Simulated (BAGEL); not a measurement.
# HF/STO-3G (density fitting with qzvpp-jkfit) run of CHF3Se (SMILES FC(F)(F)[SeH])

What is the energy change on altering one bond length of CHF3Se at HF/STO-3G (density fitting with qzvpp-jkfit)? 

Program for the calculation: BAGEL 1.2.2.

7 further runs of the same task are left out: 6 that didn't finish, 1 set aside as unsound or not needed. Runs told in other sessions of the task aren't counted.

## 1. The molecule

The species is CHF3Se (6 atoms), meant as a singlet with charge 0. SMILES: `FC(F)(F)[SeH]`. The coordinates come from a PBE0-D4/def2-TZVP relaxation.

Bond lengths: F1–C2 1.331 Å, C2–F3 1.331 Å, C2–F4 1.331 Å, C2–Se5 1.960 Å, Se5–H6 1.468 Å. Angles: F1–C2–F3 108.2°, F1–C2–F4 108.2°, F1–C2–Se5 108.0°, F3–C2–F4 107.3°, F3–C2–Se5 112.5°, F4–C2–Se5 112.5°, C2–Se5–H6 91.8°.

## 2. The energy at HF/STO-3G (density fitting with qzvpp-jkfit)

The input, calc.json:

```json
{ "bagel": [

{
  "title": "molecule",
  "basis": "sto-3g",
  "df_basis": "qzvpp-jkfit",
  "angstrom": "true",
  "geometry": [
    { "atom": "F", "xyz": [    0.620400,   -0.978100,    1.270800 ] },
    { "atom": "C", "xyz": [    0.256400,   -0.401900,    0.127100 ] },
    { "atom": "F", "xyz": [   -0.450700,   -1.283100,   -0.576300 ] },
    { "atom": "F", "xyz": [    1.356600,   -0.131100,   -0.571000 ] },
    { "atom": "Se", "xyz": [   -0.771700,    1.208900,    0.561900 ] },
    { "atom": "H", "xyz": [   -0.968800,    1.521300,   -0.858800 ] }
  ]
},
{
  "title": "hf"
},
{
  "title": "print",
  "file": "orbitals.molden",
  "orbitals": "true"
}

]}
```

Started as:

```
$ BAGEL_NUM_THREADS=1 BAGEL calc.json > calc.out
```

What it wrote:

```text
* using 1 threads per process

  ===============================================================
  ===============================================================

  *** Geometry ***

  { "atom" : "F", "xyz" : [      1.172386,     -1.848341,      2.401464 ] },
  { "atom" : "C", "xyz" : [      0.484526,     -0.759481,      0.240184 ] },
  { "atom" : "F", "xyz" : [     -0.851700,     -2.424708,     -1.089049 ] },
  { "atom" : "F", "xyz" : [      2.563602,     -0.247743,     -1.079034 ] },
  { "atom" : "Se", "xyz" : [     -1.458302,      2.284490,      1.061837 ] },
  { "atom" : "H", "xyz" : [     -1.830767,      2.874840,     -1.622897 ] },

  Number of auxiliary basis functions:      590

  Since a DF basis is specified, we compute 2- and 3-index integrals:
    o Being stored without compression. Storage requirement is 0.007 GB

  Number of basis functions:       39
  Number of electrons      :       68

    * METHOD: MOLECULE                             0.29

  *** RHF ***

  === Nuclear Repulsion ===
   375.0568629486

      * DIIS with orbital gradients will be used.

  === RHF iteration (sto-3g) ===
      0      -2705.42728803          0.02252587           0.05
      1      -2705.62916618          0.00744540           0.05
      2      -2705.65007689          0.00090375           0.05
      3      -2705.65099688          0.00015163           0.05
      4      -2705.65102122          0.00002300           0.05
      5      -2705.65102165          0.00000246           0.05
      6      -2705.65102166          0.00000040           0.05
      7      -2705.65102166          0.00000008           0.05
      8      -2705.65102166          0.00000002           0.05
      9      -2705.65102166          0.00000001           0.05
    * SCF iteration converged.

    * Permanent dipole moment:
           (    0.099730,    -0.157465,     0.414763) a.u.

    * METHOD: HF                                   0.64

    * METHOD: PRINT                                0.00

  ===============================================================
```

Wall time 1.1 s (1 thread of Arm Neoverse V1, shared host); peak memory 0.085 GiB.

## 3. The distorted shape

The input, input.json:

```json
{ "bagel" : [

{
  "title" : "molecule",
  "basis" : "sto-3g",
  "df_basis" : "qzvpp-jkfit",
  "angstrom" : "true",
  "geometry" : [
    { "atom" : "F", "xyz" : [       0.928826,      -1.461334,       1.140362 ] },
    { "atom" : "C", "xyz" : [       0.564826,      -0.885134,      -0.003338 ] },
    { "atom" : "F", "xyz" : [      -0.142274,      -1.766334,      -0.706738 ] },
    { "atom" : "F", "xyz" : [       1.665026,      -0.614334,      -0.701438 ] },
    { "atom" : "Se", "xyz" : [      -0.771700,       1.208900,       0.561900 ] },
    { "atom" : "H", "xyz" : [      -0.968800,       1.521300,      -0.858800 ] }
  ]
},

{
  "title" : "hf"
},

{
  "title" : "print",
  "file" : "orbitals.molden",
  "orbitals" : "true"
}

]}
```

Started as:

```
$ BAGEL_NUM_THREADS=1 BAGEL input.json > input.out
```

What it wrote:

```text
* using 1 threads per process

  ===============================================================
  ===============================================================

  *** Geometry ***

  { "atom" : "F", "xyz" : [      1.755227,     -2.761521,      2.154972 ] },
  { "atom" : "C", "xyz" : [      1.067366,     -1.672661,     -0.006308 ] },
  { "atom" : "F", "xyz" : [     -0.268859,     -3.337888,     -1.335541 ] },
  { "atom" : "F", "xyz" : [      3.146443,     -1.160923,     -1.325526 ] },
  { "atom" : "Se", "xyz" : [     -1.458302,      2.284490,      1.061837 ] },
  { "atom" : "H", "xyz" : [     -1.830767,      2.874840,     -1.622897 ] },

  Number of auxiliary basis functions:      590

  Since a DF basis is specified, we compute 2- and 3-index integrals:
    o Being stored without compression. Storage requirement is 0.007 GB

  Number of basis functions:       39
  Number of electrons      :       68

    * METHOD: MOLECULE                             0.29

  *** RHF ***

  === Nuclear Repulsion ===
   332.4276034944

      * DIIS with orbital gradients will be used.

  === RHF iteration (sto-3g) ===
      0      -2705.30528163          0.02432862           0.05
      1      -2705.52779452          0.01148133           0.05
      2      -2705.58094530          0.00086318           0.05
      3      -2705.58171999          0.00022024           0.05
      4      -2705.58177460          0.00004616           0.05
      5      -2705.58177663          0.00000538           0.05
      6      -2705.58177666          0.00000121           0.05
      7      -2705.58177666          0.00000027           0.05
      8      -2705.58177666          0.00000009           0.05
      9      -2705.58177666          0.00000002           0.05
     10      -2705.58177666          0.00000001           0.05
    * SCF iteration converged.

    * Permanent dipole moment:
           (   -0.079104,     0.122792,     0.466621) a.u.

    * METHOD: HF                                   0.72

    * METHOD: PRINT                                0.00

  ===============================================================
```

Wall time 1.2 s (1 thread of Arm Neoverse V1, shared host); peak memory 0.085 GiB.

## 4. Outcome

At HF/STO-3G (density fitting with qzvpp-jkfit):

| quantity | value |
| --- | --- |
| first shape: total energy | -2705.65102 Eh |
| first shape: dipole moment | 1.16 D |
| first shape: HOMO energy | -8.12 eV |
| first shape: LUMO energy | 8.38 eV |
| first shape: HOMO–LUMO gap | 16.50 eV |
| distorted shape: total energy | -2705.58178 Eh |
| distorted shape: dipole moment | 1.24 D |
| distorted shape: HOMO energy | -7.38 eV |
| distorted shape: LUMO energy | 3.67 eV |
| distorted shape: HOMO–LUMO gap | 11.06 eV |
| energy change with the C2–Se5 bond stretched from 1.960 to 2.548 Å | 1.884 eV |

What this shows: With the C2–Se5 bond stretched from 1.960 to 2.548 Å the energy rises by 1.88 eV (182 kJ/mol). The first shape isn't relaxed at this level, so the change isn't measured from a minimum. The minimal basis adds a large error of its own.
